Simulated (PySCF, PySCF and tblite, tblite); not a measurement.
# C5H10BNO3: a path driven as rotation about a bond, and NMR exchange

Aim: the barrier and rate of rotation about a bond in C5H10BNO3 (`CCC#[N+][BH2-]OCOC=O`), and what it does to NMR lines.

Programs: PySCF 2.14.0 with density-fitted response routines of our own, and tblite 0.8.0. All values are computed, except where a source is named. Atoms count from 0 throughout.

## Step 1: The molecule as given

20 atoms, charge 0, multiplicity 1; geometry from: force field or distance geometry start.

Bonds of the start (Å): B4–H15 1.19, B4–H16 1.19, B4–O5 1.49, C0–C1 1.51, C0–H10 1.12, C0–H11 1.10, C0–H12 1.11, C1–C2 1.46, C1–H13 1.11, C1–H14 1.12, C2–N3 1.16, C6–H17 1.12, C6–H18 1.11, C6–O7 1.42, C8–H19 1.08, C8–O9 1.26, N3–B4 1.49, O5–C6 1.40, O7–C8 1.39.

## Step 2: GFN2-xTB relaxation, start minimum

Job settings and geometry (Å):

```
{"job": {"xc": "GFN2-xTB", "basis": "xTB", "kind": "relax"}, "charge": 0, "multiplicity": 1}
C      3.368000     1.370400    -0.311700
C      3.326800    -0.121100    -0.050000
C      1.958600    -0.603000     0.085400
N      0.857400    -0.964600     0.169800
B     -0.544500    -1.449800     0.309100
O     -1.470500    -0.360500    -0.122700
C     -2.803500    -0.791900    -0.018400
O     -3.667400     0.267900    -0.400200
C     -3.781700     1.453300     0.315400
O     -3.123200     1.648100     1.370000
H      2.874100     1.924300     0.522300
H      4.408500     1.711200    -0.398800
H      2.824200     1.606400    -1.249700
H      3.832000    -0.665400    -0.877400
H      3.872200    -0.336000     0.904800
H     -0.685600    -2.406700    -0.382300
H     -0.743700    -1.745300     1.442800
H     -3.057900    -1.103400     1.029100
H     -2.994000    -1.651100    -0.692000
H     -4.454800     2.227700    -0.031300
```

Command:

```console
OMP_NUM_THREADS=1 python ens_run.py task.json out
```

One launch serves the whole session.

What it wrote:

```text
step      E/eV     max force
  0    -874.35501    5.360
  1    -874.51743    5.739
  2    -874.72275    2.608
  3    -874.72603    3.083
  4    -874.81054    0.726
  5    -874.84707    0.594
  6    -874.88594    0.710
  7    -874.89934    0.394
  8    -874.90907    0.217
  9    -874.91436    0.236
 10    -874.91833    0.196
 11    -874.92187    0.136
 12    -874.92548    0.156
 13    -874.92830    0.154
 14    -874.93024    0.111
 15    -874.93172    0.073
 16    -874.93299    0.096
 17    -874.93387    0.083
 18    -874.93448    0.067
 19    -874.93510    0.058
 20    -874.93604    0.107
 21    -874.93743    0.133
 22    -874.93914    0.110
 23    -874.94078    0.084
 24    -874.94228    0.100
 25    -874.94382    0.107
 26    -874.94541    0.109
 27    -874.94693    0.084
 28    -874.94818    0.075
 29    -874.94905    0.075
 30    -874.94965    0.074
 31    -874.95008    0.062
 32    -874.95043    0.043
 33    -874.95076    0.039
 34    -874.95108    0.054
 35    -874.95141    0.068
 36    -874.95174    0.039
 37    -874.95207    0.039
 38    -874.95243    0.054
 39    -874.95264    0.046
 40    -874.95288    0.030
 41    -874.95304    0.028
 42    -874.95316    0.029
 43    -874.95326    0.029
 44    -874.95337    0.029
 45    -874.95350    0.031
 46    -874.95366    0.038
 47    -874.95384    0.052
 48    -874.95406    0.048
 49    -874.95434    0.034
 50    -874.95466    0.044
 51    -874.95501    0.048
 52    -874.95538    0.062
 53    -874.95576    0.052
 54    -874.95605    0.034
 55    -874.95624    0.034
 56    -874.95640    0.030
 57    -874.95657    0.033
 58    -874.95671    0.026
 59    -874.95682    0.029
 60    -874.95691    0.028
 61    -874.95703    0.026
 62    -874.95721    0.035
 63    -874.95744    0.039
 64    -874.95771    0.035
 65    -874.95801    0.042
 66    -874.95834    0.112
 67    -874.95860    0.177
 68    -874.95901    0.041
 69    -874.95939    0.091
 70    -874.95961    0.077
 71    -874.95984    0.043
 72    -874.96009    0.054
 73    -874.96033    0.072
 74    -874.96054    0.063
 75    -874.96071    0.044
 76    -874.96093    0.058
 77    -874.96127    0.096
 78    -874.96175    0.105
 79    -874.96230    0.072
 80    -874.96282    0.045
 81    -874.96325    0.064
 82    -874.96364    0.083
 83    -874.96404    0.065
 84    -874.96452    0.041
 85    -874.96506    0.050
 86    -874.96576    0.061
 87    -874.96663    0.069
 88    -874.96764    0.091
 89    -874.96833    0.117
 90    -874.96951    0.073
 91    -874.97069    0.098
 92    -874.97145    0.083
 93    -874.97250    0.063
 94    -874.97340    0.115
 95    -874.97390    0.073
 96    -874.97437    0.058
 97    -874.97501    0.059
 98    -874.97566    0.091
 99    -874.97655    0.158
100    -874.97765    0.202
101    -874.97930    0.140
102    -874.98232    0.223
103    -874.98382    0.232
104    -874.98635    0.178
105    -874.99125    0.185
106    -874.99337    0.198
107    -874.99330    0.580
108    -874.99908    0.217
109    -875.00366    0.200
110    -875.01379    0.334
111    -875.02359    0.591
112    -875.03770    0.772
113    -875.04307    0.624
114    -875.04516    1.631
115    -875.07048    0.408
116    -875.08027    0.330
117    -875.09013    0.651
118    -875.10284    0.359
119    -875.10874    0.265
120    -875.11335    0.247
121    -875.12030    0.377
122    -875.12930    0.259
123    -875.13803    0.276
124    -875.14646    0.369
125    -875.15311    0.415
126    -875.16178    0.393
127    -875.17253    0.294
128    -875.18479    0.388
129    -875.19422    0.287
130    -875.20356    0.217
131    -875.21054    0.223
132    -875.21873    0.255
133    -875.22303    0.128
134    -875.22630    0.119
135    -875.22831    0.132
136    -875.23128    0.126
137    -875.23334    0.124
138    -875.23561    0.122
139    -875.23770    0.143
140    -875.23974    0.107
141    -875.24119    0.100
142    -875.24299    0.100
143    -875.24459    0.114
144    -875.24606    0.134
145    -875.24755    0.138
146    -875.24956    0.106
147    -875.25211    0.134
148    -875.25451    0.113
149    -875.25609    0.110
150    -875.25720    0.098
151    -875.25837    0.089
152    -875.25985    0.094
153    -875.26169    0.122
154    -875.26363    0.109
155    -875.26544    0.073
156    -875.26663    0.076
157    -875.26729    0.107
158    -875.26773    0.058
159    -875.26814    0.034
160    -875.26837    0.040
161    -875.26861    0.031
162    -875.26879    0.032
163    -875.26899    0.030
164    -875.26920    0.036
165    -875.26943    0.036
166    -875.26968    0.037
167    -875.26995    0.048
168    -875.27026    0.037
169    -875.27060    0.041
170    -875.27095    0.045
171    -875.27135    0.050
172    -875.27181    0.047
173    -875.27227    0.052
174    -875.27268    0.043
175    -875.27302    0.045
176    -875.27331    0.040
177    -875.27352    0.033
178    -875.27365    0.022
179    -875.27372    0.018
180    -875.27377    0.017
181    -875.27383    0.017
182    -875.27388    0.018
183    -875.27392    0.016
184    -875.27395    0.016
185    -875.27398    0.014
186    -875.27402    0.014
187    -875.27406    0.016
188    -875.27408    0.012
189    -875.27410    0.010
190    -875.27412    0.009
191    -875.27413    0.015
192    -875.27415    0.011
193    -875.27416    0.009
194    -875.27417    0.007
195    -875.27418    0.006
196    -875.27419    0.005
197    -875.27419    0.007
198    -875.27420    0.005
199    -875.27420    0.005
200    -875.27421    0.005
201    -875.27421    0.005
202    -875.27422    0.006
203    -875.27423    0.007
204    -875.27424    0.011
205    -875.27427    0.017
206    -875.27431    0.021
207    -875.27436    0.022
208    -875.27444    0.021
209    -875.27455    0.027
210    -875.27473    0.039
211    -875.27499    0.050
212    -875.27534    0.058
213    -875.27576    0.054
214    -875.27615    0.048
215    -875.27628    0.059
216    -875.27644    0.084
217    -875.27679    0.044
218    -875.27696    0.029
219    -875.27744    0.044
220    -875.27766    0.037
221    -875.27819    0.047
222    -875.27859    0.045
223    -875.27183    0.385
224    -875.27890    0.044
225    -875.27913    0.035
226    -875.27384    0.296
227    -875.27963    0.023
228    -875.27995    0.028
229    -875.27203    0.365
230    -875.28028    0.027
231    -875.28056    0.025
232    -875.27264    0.391
233    -875.28091    0.025
234    -875.28120    0.022
235    -875.27251    0.449
236    -875.28155    0.018
237    -875.28184    0.023
238    -875.27276    0.427
239    -875.28219    0.024
240    -875.28249    0.029
241    -875.27314    0.496
242    -875.28288    0.029
243    -875.28320    0.034
244    -875.27389    0.440
245    -875.28364    0.036
246    -875.28401    0.040
247    -875.27499    0.512
248    -875.28454    0.038
249    -875.28496    0.045
250    -875.27588    0.457
251    -875.28560    0.049
252    -875.28608    0.052
253    -875.27729    0.488
254    -875.28685    0.049
255    -875.28740    0.056
256    -875.27756    0.666
257    -875.28825    0.056
258    -875.28885    0.057
259    -875.28025    0.427
260    -875.28983    0.085
261    -875.29049    0.054
262    -875.28233    0.518
263    -875.29153    0.057
264    -875.29222    0.053
265    -875.28459    0.538
266    -875.29333    0.050
267    -875.29405    0.052
268    -875.28779    0.417
269    -875.29524    0.051
270    -875.29599    0.050
271    -875.28997    0.420
272    -875.29721    0.049
273    -875.29797    0.054
274    -875.29263    0.404
275    -875.29927    0.044
276    -875.30005    0.052
277    -875.29499    0.372
278    -875.30138    0.046
279    -875.30214    0.051
280    -875.29911    0.332
281    -875.30354    0.043
282    -875.30424    0.048
283    -875.30400    0.201
284    -875.30571    0.046
285    -875.30622    0.048
286    -875.30713    0.094
287    -875.30775    0.052
288    -875.30814    0.058
289    -875.30859    0.075
290    -875.30894    0.065
291    -875.30938    0.053
292    -875.31016    0.065
293    -875.31088    0.083
294    -875.31154    0.058
295    -875.31208    0.050
296    -875.31262    0.052
297    -875.31366    0.068
298    -875.31429    0.064
299    -875.31468    0.049
300    -875.31499    0.039
301    -875.31528    0.033
302    -875.31557    0.045
303    -875.31581    0.047
304    -875.31598    0.037
305    -875.31614    0.024
306    -875.31630    0.023
307    -875.31644    0.020
308    -875.31665    0.023
309    -875.31681    0.023
310    -875.31693    0.025
311    -875.31702    0.022
312    -875.31710    0.020
313    -875.31720    0.024
314    -875.31730    0.025
315    -875.31739    0.023
316    -875.31748    0.021
317    -875.31759    0.018
318    -875.31769    0.020
319    -875.31777    0.023
320    -875.31784    0.022
321    -875.31791    0.018
322    -875.31801    0.023
323    -875.31814    0.029
324    -875.31827    0.028
325    -875.31838    0.026
326    -875.31848    0.028
327    -875.31859    0.029
328    -875.31874    0.029
329    -875.31892    0.028
330    -875.31911    0.029
331    -875.31928    0.027
332    -875.31944    0.031
333    -875.31960    0.028
334    -875.31974    0.024
335    -875.31985    0.025
336    -875.31992    0.025
337    -875.32002    0.027
338    -875.32012    0.025
339    -875.32029    0.029
340    -875.32038    0.031
341    -875.32051    0.025
342    -875.32061    0.021
343    -875.32068    0.022
344    -875.32074    0.022
345    -875.32082    0.021
346    -875.32092    0.020
347    -875.32101    0.020
348    -875.32112    0.024
349    -875.32123    0.026
350    -875.32133    0.022
351    -875.32140    0.037
352    -875.32143    0.051
353    -875.32147    0.014
354    -875.32152    0.028
355    -875.32158    0.040
356    -875.32163    0.016
357    -875.32167    0.019
358    -875.32173    0.031
359    -875.32179    0.024
360    -875.32184    0.015
361    -875.32190    0.016
362    -875.32196    0.028
363    -875.32204    0.029
364    -875.32211    0.021
365    -875.32219    0.025
366    -875.32228    0.026
367    -875.32239    0.033
368    -875.32251    0.027
369    -875.32261    0.020
370    -875.32270    0.027
371    -875.32280    0.027
372    -875.32292    0.028
373    -875.32303    0.023
374    -875.32313    0.019
375    -875.32320    0.028
376    -875.32330    0.029
377    -875.32339    0.019
378    -875.32351    0.018
379    -875.32355    0.020
380    -875.32366    0.020
381    -875.32375    0.024
382    -875.32382    0.021
383    -875.32386    0.017
384    -875.32389    0.013
385    -875.32394    0.011
386    -875.32396    0.011
387    -875.32399    0.016
388    -875.32403    0.018
389    -875.32409    0.016
390    -875.32415    0.015
391    -875.32421    0.018
392    -875.32426    0.022
393    -875.32431    0.018
394    -875.32434    0.011
395    -875.32437    0.010
396    -875.32438    0.007
397    -875.32439    0.006
398    -875.32440    0.005
399    -875.32441    0.006
400    -875.32442    0.007
401    -875.32442    0.007
402    -875.32443    0.007
403    -875.32445    0.010
404    -875.32446    0.010
405    -875.32448    0.009
406    -875.32449    0.009
407    -875.32450    0.007
408    -875.32451    0.006
409    -875.32451    0.007
410    -875.32452    0.006
411    -875.32453    0.007
412    -875.32454    0.007
413    -875.32455    0.006
414    -875.32456    0.006
415    -875.32456    0.005
416    -875.32457    0.008
417    -875.32458    0.013
418    -875.32458    0.028
419    -875.32459    0.006
420    -875.32459    0.010
421    -875.32460    0.017
422    -875.32461    0.017
423    -875.32462    0.010
424    -875.32463    0.007
425    -875.32464    0.012
426    -875.32465    0.011
427    -875.32465    0.005
428    -875.32466    0.004
429    -875.32466    0.009
430    -875.32467    0.010
431    -875.32467    0.006
432    -875.32468    0.005
433    -875.32468    0.009
434    -875.32468    0.009
435    -875.32469    0.005
436    -875.32469    0.004
437    -875.32469    0.009
438    -875.32470    0.012
439    -875.32470    0.012
440    -875.32471    0.007
441    -875.32471    0.004
442    -875.32471    0.005
443    -875.32472    0.005
444    -875.32472    0.005
445    -875.32472    0.005
446    -875.32473    0.006
447    -875.32473    0.009
448    -875.32474    0.008
449    -875.32475    0.007
450    -875.32476    0.008
451    -875.32477    0.016
452    -875.32479    0.024
453    -875.32482    0.024
454    -875.32484    0.017
455    -875.32488    0.018
456    -875.32492    0.023
457    -875.32497    0.033
458    -875.32503    0.033
459    -875.32508    0.020
460    -875.32491    0.060
461    -875.32514    0.017
462    -875.32515    0.016
463    -875.32519    0.009
464    -875.32521    0.011
465    -875.32523    0.012
466    -875.32526    0.021
467    -875.32528    0.022
468    -875.32530    0.016
469    -875.32532    0.016
470    -875.32533    0.011
471    -875.32535    0.012
472    -875.32537    0.010
473    -875.32539    0.009
474    -875.32540    0.009
475    -875.32541    0.006
476    -875.32541    0.007
477    -875.32542    0.005
478    -875.32542    0.005
479    -875.32543    0.005
480    -875.32543    0.004
481    -875.32543    0.005
482    -875.32543    0.005
483    -875.32543    0.007
484    -875.32544    0.004
485    -875.32544    0.003
486    -875.32544    0.004
487    -875.32544    0.004
488    -875.32544    0.002
```

Wall time 2.9 s (1 thread of Arm Neoverse V2, shared host).

Relaxing gained 0.970 eV and moved the atoms by 1.60 Å on average (rms).

## Step 3: Relaxed scan, rotation

Job settings and geometry (Å):

```
{"job": {"xc": "GFN2-xTB", "basis": "xTB", "coordinate": [["t", [9, 8, 7, 6], 0.5], ["t", [19, 8, 7, 6], 0.5]], "kind": "drive"}, "charge": 0, "multiplicity": 1}
C      2.746878     1.237738    -0.803683
C      2.086350     0.691503     0.465793
C      1.159054    -0.352740     0.161581
N      0.468905    -1.222433    -0.127025
B     -0.704380    -2.155674    -0.422322
O     -1.901269    -1.320082    -0.576663
C     -2.534592    -0.823445     0.509984
O     -2.802442     0.596759     0.341795
C     -1.873190     1.463293     0.639440
O     -0.786176     1.265180     1.110927
H      1.995996     1.633584    -1.482412
H      3.434306     2.037221    -0.540478
H      3.300666     0.455548    -1.317463
H      2.839180     0.295722     1.153686
H      1.522472     1.476479     0.977406
H     -0.456498    -2.659545    -1.463645
H     -0.733408    -2.894966     0.516677
H     -1.973281    -0.948908     1.450164
H     -3.548216    -1.243190     0.616579
H     -2.245502     2.478635     0.403905
```

What it wrote:

```text
point  coordinate     E/eV
  0    101.300     -875.29271
  1    116.000     -875.21097
  2    130.600     -875.08372
  3    145.600     -874.94268
  4    161.100     -874.82576
  5    177.100     -874.80749
  6    192.800     -874.87028
  7    208.100     -875.00462
  8    222.900     -875.13507
  9    237.600     -875.23205
 10    252.100     -875.27823
 11    266.500     -875.26031
```

It took 3.4 s on 1 thread of Arm Neoverse V2, shared host.

The highest point is number 5, 11.2 kcal/mol above the first.

## Step 4: Nudged elastic band, leg 1

Changed since step 3:

```diff
@@ -1,2 +1,2 @@
-{"job": {"xc": "GFN2-xTB", "basis": "xTB", "coordinate": [["t", [9, 8, 7, 6], 0.5], ["t", [19, 8, 7, 6], 0.5]], "kind": "drive"}, "charge": 0, "multiplicity": 1}
+{"job": {"xc": "GFN2-xTB", "basis": "xTB", "kind": "neb"}, "charge": 0, "multiplicity": 1}
 C      2.746878     1.237738    -0.803683
```

What it wrote:

```text
image   E - E0 / eV
  0       0.0000
  1       0.0134
  2       0.0634
  3       0.1979
  4       0.5357
  5       0.1136
  6       0.0432
```

Run time: 5.6 s. Hardware: 1 thread of Arm Neoverse V2, shared host; peak memory 0.2 GiB.

The run did not converge, so its numbers are no properties of the molecule.

## Step 5: Saddle search, leg 1

Job settings and geometry (Å):

```
{"job": {"xc": "GFN2-xTB", "basis": "xTB", "kind": "saddle"}, "charge": 0, "multiplicity": 1}
C      2.628180     1.214173    -1.146910
C      2.252095     0.775970     0.271414
C      1.281650    -0.271360     0.243860
N      0.554214    -1.156673     0.200202
B     -0.648120    -2.063391     0.007895
O     -1.597095    -1.300363    -0.835371
C     -2.648540    -0.677705    -0.309310
O     -2.425409     0.735954     0.055315
C     -1.745327     1.118826     1.125758
O     -0.566289     1.326957     1.184916
H      1.768280     1.651512    -1.645601
H      3.419260     1.957325    -1.101087
H      2.976929     0.368212    -1.733370
H      3.131344     0.414608     0.812255
H      1.812788     1.608481     0.826576
H     -0.252251    -3.000419    -0.601877
H     -1.049563    -2.298479     1.109585
H     -3.046239    -1.163065     0.602706
H     -3.439316    -0.574483    -1.063495
H     -2.406591     1.333920     1.996537
```

What it wrote:

```text
step      E/eV     max force
  0    -874.80749   0.0773
  1    -874.80868   0.0850
  2    -874.80839   0.0833
  3    -874.80788   0.2093
  4    -874.80917   0.0537
  5    -874.80922   0.0437
  6    -874.80944   0.0471
  7    -874.80951   0.0458
  8    -874.80895   0.1531
  9    -874.80972   0.0091
 10    -874.80980   0.0310
 11    -874.80980   0.0033
lowest wavenumbers (cm-1): -298.5 10.9 45.8 62.8 90.8 116.9
```

It took 5.5 s on 1 thread of Arm Neoverse V2, shared host; peak memory 0.2 GiB.

Point group C1; 1 imaginary mode, 298i cm⁻¹, carried by H19, O7, C8, O9. It was not shown to link both ends.

## Step 6: Saddle search, leg 1

Job settings and geometry (Å):

```
{"job": {"xc": "GFN2-xTB", "basis": "xTB", "kind": "saddle"}, "charge": 0, "multiplicity": 1}
C      2.608304     1.227519    -1.125831
C      2.215586     0.758033     0.278531
C      1.256502    -0.298494     0.211960
N      0.527285    -1.178600     0.123818
B     -0.624999    -2.144192    -0.076523
O     -1.679998    -1.411200    -0.810682
C     -2.621056    -0.718747    -0.177962
O     -2.316174     0.725782    -0.027063
C     -1.741490     1.247023     1.044324
O     -0.564977     1.368274     1.239185
H      1.727262     1.550023    -1.674142
H      3.297264     2.064465    -1.049326
H      3.089825     0.426453    -1.681418
H      3.090494     0.398543     0.827824
H      1.755242     1.574557     0.841208
H     -0.202143    -3.001128    -0.777466
H     -0.948250    -2.487234     1.022057
H     -2.851601    -1.088891     0.837689
H     -3.533158    -0.677463    -0.788401
H     -2.483917     1.665277     1.762219
```

What it wrote:

```text
step      E/eV     max force
  0    -874.78976   0.0263
  1    -874.79579   0.0368
  2    -874.80055   0.2187
  3    -874.79787   0.0273
  4    -874.80043   0.0639
  5    -874.79894   0.0168
  6    -874.80041   0.0171
  7    -874.80176   0.0206
  8    -874.80302   0.0191
  9    -874.80457   0.0238
 10    -874.80615   0.0375
 11    -874.80733   0.0303
 12    -874.80851   0.0654
 13    -874.80791   0.0242
 14    -874.80858   0.0322
 15    -874.80911   0.0321
 16    -874.80953   0.0272
 17    -874.80985   0.0478
 18    -874.80996   0.0223
 19    -874.80961   0.2158
 20    -874.81002   0.0244
 21    -874.81008   0.0037
lowest wavenumbers (cm-1): -298.5 16.7 46.8 63.5 91.2 115.3
```

It took 8.2 s on 1 thread of Arm Neoverse V2, shared host; peak memory 0.2 GiB.

Point group C1; 1 imaginary mode, 298i cm⁻¹, carried by H19, O7, C8, O9. It was not shown to link both ends.

(Part 1 of 2 ends here.)
